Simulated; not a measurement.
# CsHS: a trial structure relaxed, part 4 of 4

Where does CsHS go from the start given, ZrSiTe type (P4/nmm, No. 129)?

DFT PBEsol, scalar-relativistic, plane waves, PAW. The steps go on from the part before.

**5. Relaxing cell and atoms (candidate A)**

input.yaml

```yaml
crystal:
  lattice:
    - [6.267329161, 0.0, 0.0]
    - [0.0, 6.267329161, 0.0]
    - [0.0, 0.0, 3.849986657]
  atoms:
    - { symbol: Cs, position: [0.0, 0.0, 0.5] }
    - { symbol: Cs, position: [0.5, 0.5, 0.5] }
    - { symbol: H, position: [0.5, 0.0, 0.6712681687] }
    - { symbol: H, position: [0.0, 0.5, 0.3287318313] }
    - { symbol: S, position: [0.5, 0.0, 0.0247672397] }
    - { symbol: S, position: [0.0, 0.5, 0.9752327603] }
basis:
  ecutwfc: 420
kpoints:
  mp_grid: { grid: [4, 4, 6] }
hamiltonian:
  xc: pbesol
scf:
  occupations: { method: gaussian, width: 0.02 }
output:
  forces: true
  stress: true
  eigenvalues: true
relax:
  adjacent_minimum: "off"
  f_tol: 0.01
  max_steps: 80
  cell: { stress_tol: 0.05 }
```

The run is started by

```bash
dft run input.yaml --threads 1 --pin off --max-ram 2560MiB --backend cpu --events-out ev --progress --plain --runs-dir out
```

Standard output:

```text
Warning: RAYON_NUM_THREADS=1 ignored (pool sized by the plan → 1); use --threads N
Engine: dft, aarch64-unknown-linux-gnu
Pseudopotentials: kind: paw
Pseudopotential: Cs, paw, valence charge 9, recommended cutoff 420 eV (normal), Cs.paw
Pseudopotential: H, paw, valence charge 1, recommended cutoff 420 eV (normal), H.paw
Pseudopotential: S, paw, valence charge 6, recommended cutoff 420 eV (normal), S.paw
Functional definition: PBEsol
  exchange = pbesol_x
  correlation = pbesol_c
Crystal: 6 atoms, lattice volume = 151.225 Å³
Basis set: ecut = 420 eV, 2985 PW (Γ), exchange–correlation on 90×90×54 points (8 copies of the dense FFT grid, shifted against one another)
Bands: 22, of which v1, the nominal top of the filled ones, is band 16 counted from 1 (15 counted from 0)
Symmetry: 16 space group operations
Space group: P4/nmm (ITA 129), of the structure as read, at distance tolerance 5.3e-5 Å
k-points: 24 of 96
Non-local potential: Cs, projectors of the file, l = 0: 3, l = 1: 2, l = 2: 2, l = 3: 2
Non-local potential: H, projectors of the file, l = 0: 2, l = 1: 1
Non-local potential: S, projectors of the file, l = 0: 2, l = 1: 2, l = 2: 2
PAW form: soft (Blöchl's): semilocal exchange-correlation on the pseudo side does not see the compensation charge
PAW frozen core: Cs, regenerated for the run's functional, and the local potential with it (the file was generated under x = pbe(κ = 0.804, μ = 0.2195149727645171), c = pbe(β = 0.06672455060314922))
PAW frozen core: S, regenerated for the run's functional, and the local potential with it (the file was generated under x = pbe(κ = 0.804, μ = 0.2195149727645171), c = pbe(β = 0.06672455060314922))
PAW one-centre angular grid: Cs, 194 points (default); XC on 64 Gauss nodes
PAW one-centre angular grid: H, 110 points (default); XC on 64 Gauss nodes
PAW one-centre angular grid: S, 110 points (default); XC on 64 Gauss nodes
Initial density: superposition of atomic densities (neutral atoms: chi_scale 0, normalization atom), corrected by the library's trained network
Initial wavefunctions: pseudopotential atomic-orbital guess
Functional: x = pbesol(κ = 0.804, μ = 0.12345679012345678), c = pbesol(β = 0.046)
SCF iter   1: F=—  HF=-12977.435948 eV  |F-HF|=—  |Δ(HF+E_count)|=         —  Δρ=4.44e-3  dr2=4.91e-2  ethr=1.77e-3  ⟨swp⟩=7.6  Hψ=3170  notcnv=0
preconditioner: auto → Resta (q_TF=auto, 2.106 Å⁻¹)  ε∞=3.2  [insulator: Δε(μ)=2.615 eV  Ē_g=10.787 eV  σ=0.020 eV  W_gap=1.00  n_scr=22 (ndim 8)  ℏωp=16.0 eV  f_vac=0.000  D(μ)=0.00/eV (n_scr^D=0)  ε∞_Penn≈3.2]
SCF iter   2: F=—  HF=-12977.423447 eV  |F-HF|=—  |Δ(HF+E_count)|=   1.25e-2  Δρ=1.89e-3  dr2=8.06e-3  ethr=1.53e-4  ⟨swp⟩=2.7  Hψ=1108  notcnv=0  defer=39
SCF iter   3: F=—  HF=-12977.422057 eV  |F-HF|=—  |Δ(HF+E_count)|=   1.39e-3  Δρ=4.25e-4  dr2=3.27e-4  ethr=2.52e-5  ⟨swp⟩=2.2  Hψ=804  notcnv=0  defer=39
SCF iter   4: F=—  HF=-12977.422148 eV  |F-HF|=—  |Δ(HF+E_count)|=   9.12e-5  Δρ=7.93e-5  dr2=9.34e-6  ethr=1.02e-6  ⟨swp⟩=2.3  Hψ=857  notcnv=0  defer=39
SCF iter   5: F=—  HF=-12977.422136 eV  |F-HF|=—  |Δ(HF+E_count)|=   1.17e-5  Δρ=2.33e-5  dr2=9.96e-7  ethr=2.92e-8  ⟨swp⟩=2.0  Hψ=807  notcnv=0  defer=39
SCF iter   6: F=-12977.422136 eV  HF=-12977.422136 eV  |F-HF|=5.40e-8  |Δ(HF+E_count)|=   7.29e-9  Δρ=4.65e-6  dr2=3.11e-8  ethr=3.13e-10  ⟨swp⟩=8.5  Hψ=2831  notcnv=0
SCF 1 converged in 6 iterations: F = -12977.422136 eV  dr2 = 3.11e-8
relax step   1: F+E_penalty+E_count = -12977.42213644 eV  Δ(F+E_penalty+E_count) = +0.000e0 eV  max|allowed force component| = 3.104e-2 eV/Å  Δτ_max = 0.0000 Å  P = -0.042 GPa  Ω = 151.225 Å³  (6 SCF iters, dr2 threshold 1.00e-7 eV, accepted)
Crystal: 6 atoms, lattice volume = 150.768 Å³
Initial density: handed on by an earlier stage of this run
Initial wavefunctions: those handed on with the density
iter 1 solved again at ethr=2.36e-7 eV; its pass at ethr=3.10e-3 eV (dr2=7.54e-5 eV) is discarded
SCF iter   1: F=—  HF=-12977.422754 eV  |F-HF|=—  |Δ(HF+E_count)|=         —  Δρ=2.36e-4  dr2=5.48e-5  ethr=2.36e-7  ⟨swp⟩=3.0  Hψ=3436  notcnv=0
preconditioner: auto → Resta (q_TF=auto, 2.107 Å⁻¹)  ε∞=3.2  [insulator: Δε(μ)=2.675 eV  Ē_g=10.818 eV  σ=0.020 eV  W_gap=1.00  n_scr=22 (ndim 8)  ℏωp=16.0 eV  f_vac=0.000  D(μ)=0.00/eV (n_scr^D=0)  ε∞_Penn≈3.2]
SCF iter   2: F=—  HF=-12977.422736 eV  |F-HF|=—  |Δ(HF+E_count)|=   1.75e-5  Δρ=1.20e-4  dr2=1.47e-5  ethr=1.71e-7  ⟨swp⟩=1.6  Hψ=729  notcnv=0
SCF iter   3: F=—  HF=-12977.422736 eV  |F-HF|=—  |Δ(HF+E_count)|=   1.04e-7  Δρ=1.60e-5  dr2=4.99e-7  ethr=4.60e-8  ⟨swp⟩=2.1  Hψ=915  notcnv=0
SCF iter   4: F=-12977.422736 eV  HF=-12977.422736 eV  |F-HF|=1.16e-8  |Δ(HF+E_count)|=   1.18e-7  Δρ=4.38e-6  dr2=3.95e-8  ethr=1.88e-10  ⟨swp⟩=6.0  Hψ=2234  notcnv=0
SCF 2 converged in 4 iterations: F = -12977.422736 eV  dr2 = 3.95e-8
relax step   2: F+E_penalty+E_count = -12977.42273626 eV  Δ(F+E_penalty+E_count) = -5.998e-4 eV  max|allowed force component| = 1.815e-2 eV/Å  Δτ_max = 0.0043 Å  P = -0.005 GPa  Ω = 150.768 Å³  energy of the carried Pulay correction = +7.382e-5 eV  (4 SCF iters, dr2 threshold 6.02e-8 eV, accepted)
Crystal: 6 atoms, lattice volume = 150.581 Å³
iter 1 solved again at ethr=2.04e-7 eV; its pass at ethr=3.10e-3 eV (dr2=6.53e-5 eV) is discarded
SCF iter   1: F=—  HF=-12977.422841 eV  |F-HF|=—  |Δ(HF+E_count)|=         —  Δρ=2.43e-4  dr2=4.45e-5  ethr=2.04e-7  ⟨swp⟩=2.3  Hψ=3107  notcnv=0
preconditioner: auto → Resta (q_TF=auto, 2.108 Å⁻¹)  ε∞=3.2  [insulator: Δε(μ)=2.675 eV  Ē_g=10.820 eV  σ=0.020 eV  W_gap=1.00  n_scr=22 (ndim 8)  ℏωp=16.0 eV  f_vac=0.000  D(μ)=0.00/eV (n_scr^D=0)  ε∞_Penn≈3.2]
SCF iter   2: F=—  HF=-12977.422822 eV  |F-HF|=—  |Δ(HF+E_count)|=   1.93e-5  Δρ=1.16e-4  dr2=9.28e-6  ethr=1.39e-7  ⟨swp⟩=2.3  Hψ=759  notcnv=0
SCF iter   3: F=—  HF=-12977.422821 eV  |F-HF|=—  |Δ(HF+E_count)|=   1.67e-7  Δρ=1.66e-5  dr2=3.73e-7  ethr=2.90e-8  ⟨swp⟩=1.8  Hψ=659  notcnv=0
SCF iter   4: F=—  HF=-12977.422821 eV  |F-HF|=—  |Δ(HF+E_count)|=   3.78e-8  Δρ=4.17e-6  dr2=3.04e-8  ethr=1.17e-9  ⟨swp⟩=2.1  Hψ=825  notcnv=0
SCF iter   5: F=-12977.422822 eV  HF=-12977.422822 eV  |F-HF|=3.64e-11  |Δ(HF+E_count)|=   1.33e-8  Δρ=7.02e-7  dr2=1.00e-9  ethr=6.43e-11  ⟨swp⟩=4.1  Hψ=1794  notcnv=0
SCF 3 converged in 5 iterations: F = -12977.422822 eV  dr2 = 1.00e-9
relax step   3: F+E_penalty+E_count = -12977.42282151 eV  Δ(F+E_penalty+E_count) = -8.525e-5 eV  max|allowed force component| = 2.875e-3 eV/Å  Δτ_max = 0.0039 Å  P = -0.001 GPa  Ω = 150.581 Å³  energy of the carried Pulay correction = +1.042e-4 eV  (5 SCF iters, dr2 threshold 2.06e-8 eV, accepted)
Initial wavefunctions: pseudopotential atomic-orbital guess (no wavefunctions were taken with the density)
iter 1 solved again at ethr=1.46e-7 eV; its pass at ethr=3.10e-3 eV (dr2=4.67e-5 eV) is discarded
SCF iter   1: F=—  HF=-12977.422771 eV  |F-HF|=—  |Δ(HF+E_count)|=         —  Δρ=5.48e-6  dr2=6.06e-9  ethr=1.46e-7  ⟨swp⟩=3.0  Hψ=4810  notcnv=0
eigensolver tolerance schedule: the retry pair's looser diagonalisation over-reported the residual by 7709.35 of it (diagonalisation noise at 0.57 of the residual, at the tolerance the schedule requests for it); recorded, not acted on — ethr = c·dr2/N_el stays at c = 1.0e-1
preconditioner: auto → Resta (q_TF=auto, 2.108 Å⁻¹)  ε∞=3.2  [insulator: Δε(μ)=2.677 eV  Ē_g=10.821 eV  σ=0.020 eV  W_gap=1.00  n_scr=22 (ndim 8)  ℏωp=16.0 eV  f_vac=0.000  D(μ)=0.00/eV (n_scr^D=0)  ε∞_Penn≈3.2]
SCF iter   2: F=—  HF=-12977.422759 eV  |F-HF|=—  |Δ(HF+E_count)|=   1.18e-5  Δρ=3.06e-6  dr2=1.94e-9  ethr=1.89e-11  ⟨swp⟩=3.0  Hψ=1272  notcnv=0
SCF iter   3: F=—  HF=-12977.422759 eV  |F-HF|=—  |Δ(HF+E_count)|=   5.22e-9  Δρ=8.38e-7  dr2=2.03e-10  ethr=6.05e-12  ⟨swp⟩=2.4  Hψ=853  notcnv=0
SCF iter   4: F=-12977.422759 eV  HF=-12977.422759 eV  |F-HF|=3.64e-12  |Δ(HF+E_count)|=  4.80e-10  Δρ=1.27e-7  dr2=1.80e-11  ethr=1.00e-12  ⟨swp⟩=5.6  Hψ=2018  notcnv=0
SCF 4 converged in 4 iterations: F = -12977.422759 eV  dr2 = 1.80e-11
relax step   4: F+E_penalty+E_count = -12977.42275915 eV  Δ(F+E_penalty+E_count) = +6.236e-5 eV  max|allowed force component| = 2.898e-3 eV/Å  Δτ_max = 0.0000 Å  P = -0.001 GPa  Ω = 150.581 Å³  stress off target by 2.02e-3 GPa  SCF on the basis re-selected at this cell (its energy is not comparable with the rows above)  (4 SCF iters)
basis re-selected at this cell: Δ(F+E_penalty+E_count) = +6.236e-5 eV, ΔP = -0.000 GPa vs the last step (what re-selecting the basis moved, of the pressure what is left beyond the Pulay correction that the steps carried, after the strain that the cell walked since its last selection, with what the two solves' SCF thresholds leave and, on support functions, any second-order correction that the steps lacked; it is no measure of the basis error at this ecutwfc). This SCF's stress stands 2.02e-3 GPa from its target on what of the cell is left free (relax.cell.stress_tol is 5.00e-2 GPa) and its largest allowed force component is 2.90e-3 eV/Å (relax.f_tol is 1.00e-2 eV/Å): within both
SCF converged after 4 iterations
Free energy (F): -12977.422759 eV
Harris-Foulkes:  -12977.422759 eV  (|F-HF|=3.64e-12)
Internal energy: -12977.422759 eV  (E = F + TS)
E sigma→0 (E₀):  -12977.422759 eV
Fermi energy:    5.244520 eV
--- Per-component energies (eV) ---
  E_band       = -112.169498
  E_kinetic    = 525.994987
  E_local      = -705.052267  (includes V_loc(G=0)·N_el)
  E_nonlocal   = 122.584283
  E_hartree    = 225.328405
  E_xc         = -556.591814
  E_vxc        = -451.726179  (∫ρ·V_xc dr)
  E_paw        = -11136.352297  (= ΣΔE_a)
  E_vpaw       = -54.624827  (= ΣTr[D̂ρ^β])
  E_aug_tail   = -0.002278  (compensation charges beyond the density's cutoff)
  E_ewald      = -1453.743998
  E_core_change = 0.412219  (= ΣΔE_core)
  E_smearing   = -0.000000  (= −TS)
  E_closure    = 0.000000  (closes the sum)
  Σ components = -12977.422759   (vs F -12977.422759, Δ=0.00e0)
--- Forces (eV/Å), atoms counted from 1 ---
  atom   1  Cs     0.00000000     0.00000000     0.00000000
  atom   2  Cs     0.00000000     0.00000000     0.00000000
  atom   3  H      0.00000000     0.00000000    -0.00289825
  atom   4  H      0.00000000     0.00000000     0.00289825
  atom   5  S      0.00000000     0.00000000     0.00063107
  atom   6  S      0.00000000     0.00000000    -0.00063107
  max |Σ_I F_I| component: 4.34e-19 eV/Å
--- Stress (GPa, compression-positive) ---
       -0.002024       0.000000       0.000000
        0.000000      -0.002024       0.000000
        0.000000       0.000000       0.000973
  P = ⅓ Tr σ = -0.0010 GPa (-0.010 kbar)
--- Band table (eV; the first three rows and the last of 24) ---
  k-point 0: bands = ["-16.7157", "-16.6406", "-7.8473", "-7.7927", "-3.8888", "-3.8888", "-3.3804", "-3.3804", "-2.8671", "-2.7431", "1.1411", "1.2315", "3.3929", "3.3929", "3.7836", "3.7836", "6.5828", "7.0471", "7.5790", "7.7018", "8.2758", "10.8446"]
  k-point 1: bands = ["-16.6774", "-16.6049", "-7.7597", "-7.6762", "-3.8120", "-3.8120", "-3.3257", "-3.3257", "-3.2199", "-3.1247", "0.3678", "0.4331", "3.2473", "3.2473", "3.7665", "3.7665", "7.7431", "7.8206", "8.0537", "8.6576", "9.2934", "10.8025"]
  k-point 2: bands = ["-16.5988", "-16.5319", "-7.5788", "-7.4145", "-3.7915", "-3.7869", "-3.6478", "-3.6478", "-3.2117", "-3.2117", "-0.8338", "-0.7901", "2.9241", "2.9241", "3.7114", "3.7114", "8.4965", "9.4528", "9.9932", "10.5646", "10.5646", "10.7963"]
  k-point 23: bands = ["-16.5248", "-16.5248", "-7.3356", "-7.3356", "-4.2210", "-4.2210", "-3.9200", "-3.9200", "-3.0921", "-3.0921", "-0.6835", "-0.6835", "3.4746", "3.4746", "3.9061", "3.9061", "7.9459", "7.9459", "8.2425", "8.2425", "9.5033", "9.5033"]
--- Relaxed structure (3 steps of the walk, 3 accepted, 1 SCFs on fresh bases) ---
  F+E_penalty+E_count = -12977.42275915 eV   max|allowed force component| = 2.898e-3 eV/Å   (the final SCF, on the basis selected at the relaxed cell)
  cell:  # Å, volume = 150.5806 Å³
    - [6.27122323534061, 2.123991896163081e-35, 0.0]
    - [2.123991896163081e-35, 6.27122323534061, 0.0]
    - [0.0, 0.0, 3.8288160866375147]
  atoms:
    - { symbol: Cs, position: [2.250708690656474e-38, -7.502362302188247e-39, 0.49999999999999994] }
    - { symbol: Cs, position: [0.49999999999999994, 0.49999999999999994, 0.49999999999999994] }
    - { symbol: H, position: [0.49999999999999994, -3.7511811510941196e-38, 0.669127916616222] }
    - { symbol: H, position: [-1.7255433295032944e-37, 0.49999999999999994, 0.3308720833837778] }
    - { symbol: S, position: [0.49999999999999994, 2.2507086906564985e-38, 0.02494275324849603] }
    - { symbol: S, position: [1.1253543453282392e-37, 0.49999999999999994, 0.9750572467515038] }
```

Wall time 26 s (1 thread of Arm Neoverse V1, shared host); peak memory 0.41 GiB.

Step by step:

| step | E - E(step 1) (eV/cell) | largest force component (eV/Å) | pressure (GPa) | volume (Å³) |
| --- | --- | --- | --- | --- |
| 1 | 0.0000 | 0.0310 | -0.04 | 151.23 |
| 2 | -0.0006 | 0.0181 | 0.00 | 150.77 |
| 3 | -0.0007 | 0.0029 | 0.00 | 150.58 |
| 4 | -0.0006 | 0.0029 | 0.00 | 150.58 |

Step 1 is the start. Step 4 repeats the geometry before it on a plane-wave basis chosen anew for that cell, so its energy need not be comparable with the rows above.

|  | before | after | change |
| --- | --- | --- | --- |
| a (Å) | 6.267 | 6.271 | +0.1 % |
| b (Å) | 6.267 | 6.271 | +0.1 % |
| c (Å) | 3.850 | 3.829 | -0.5 % |
| volume (Å³/atom) | 25.20 | 25.10 | -0.4 % |
| shortest distance (Å) | 1.361 | 1.362 | +0.1 % |
| space group (0.01 Å) | P4/nmm | P4/nmm | same |

The run keeps the 16 symmetry operations of the start, so it could not have lowered the symmetry.

**6. Changing settings: symmetry.detect false**

input.yaml

```yaml
crystal:
  lattice:
    - [6.2712232353, 0.0, 0.0]
    - [0.0, 6.2712232353, 0.0]
    - [0.0, 0.0, 3.8288160866]
  atoms:
    - { symbol: Cs, position: [0.0, 0.0, 0.5] }
    - { symbol: Cs, position: [0.5, 0.5, 0.5] }
    - { symbol: H, position: [0.5, 0.0, 0.6691279166] }
    - { symbol: H, position: [0.0, 0.5, 0.3308720834] }
    - { symbol: S, position: [0.5, 0.0, 0.0249427532] }
    - { symbol: S, position: [0.0, 0.5, 0.9750572468] }
  symmetry: { detect: false }
basis:
  ecutwfc: 420
kpoints:
  mp_grid: { grid: [4, 4, 6] }
hamiltonian:
  xc: pbesol
scf:
  occupations: { method: gaussian, width: 0.02 }
output:
  forces: true
  eigenvalues: true
  stress: true
```

The run is started by

```bash
dft run input.yaml --threads 1 --pin off --max-ram 2560MiB --backend cpu --events-out ev --progress --plain --runs-dir out
```

Standard output (excerpt; [...] marks lines left out):

```text
Warning: RAYON_NUM_THREADS=1 ignored (pool sized by the plan → 1); use --threads N
[...]
[... 5 set-up lines as earlier in the session ...]
[...]
Crystal: 6 atoms, lattice volume = 150.581 Å³
[...]
--- Stress (GPa, compression-positive) ---
       -0.001965       0.000000      -0.000000
        0.000000      -0.001965      -0.000000
       -0.000000      -0.000000       0.001013
  P = ⅓ Tr σ = -0.0010 GPa (-0.010 kbar)
--- Band table (eV; the first three rows and the last of 52) ---
  k-point 0: bands = ["-16.7157", "-16.6405", "-7.8473", "-7.7927", "-3.8888", "-3.8888", "-3.3804", "-3.3804", "-2.8671", "-2.7431", "1.1411", "1.2315", "3.3929", "3.3929", "3.7836", "3.7836", "6.5828", "7.0471", "7.5791", "7.7019", "8.2759"]
[...]
```

Wall time 20 s (1 thread of Arm Neoverse V1, shared host); peak memory 0.42 GiB.

```csv
run,ending,energy change,pressure (GPa),gap (eV),force (eV/Å),cycles,time
step 5,converged,0,0.0,2.68,0.00,-,26 s
variant,converged,0.0 meV/atom,0.0,2.68,0.00,6,20 s
```

The changed use of symmetry doesn't alter the result here (within 0.5 meV/atom).

**7. Results**

The summary covers parts 1 to 4.

Formation energies count from the elements, computed with the same settings in runs not shown here.

Rows marked E are candidates relaxed earlier by the same steps.

| candidate | start | space group at the end | atoms | volume (Å³/atom) | energy above the lowest (meV/atom) | gap on the mesh (eV) | formation energy (eV/atom) |
| --- | --- | --- | --- | --- | --- | --- | --- |
| A | ZrSiTe type (P4/nmm, No. 129) | P4/nmm | 6 | 25.10 | 0.0 | 2.68 | -0.805 |
| E2 | LiBeP type (P4/nmm, No. 129) | P4/nmm | 6 | 25.10 | 0.0 | 2.68 | -0.805 |
| E3 | KLiTe type (P4/nmm, No. 129) | P4/nmm | 6 | 21.58 | 708.0 | 0.00 | -0.097 |
| E1 | matlockite type (P4/nmm, No. 129) | P4/nmm | 6 | 22.68 | 848.6 | 0.00 | +0.043 |

In words: A and E2 end within 0.1 meV/atom of each other in the same space group, most likely the same structure. Other structures, not tried here, may lie lower. With -0.81 eV/atom the lowest lies under the elements, which doesn't yet make it stable against other compounds of them.

These are semilocal Kohn-Sham gaps, which aren't the measured quantity. Such gaps usually fall short of the measured ones.
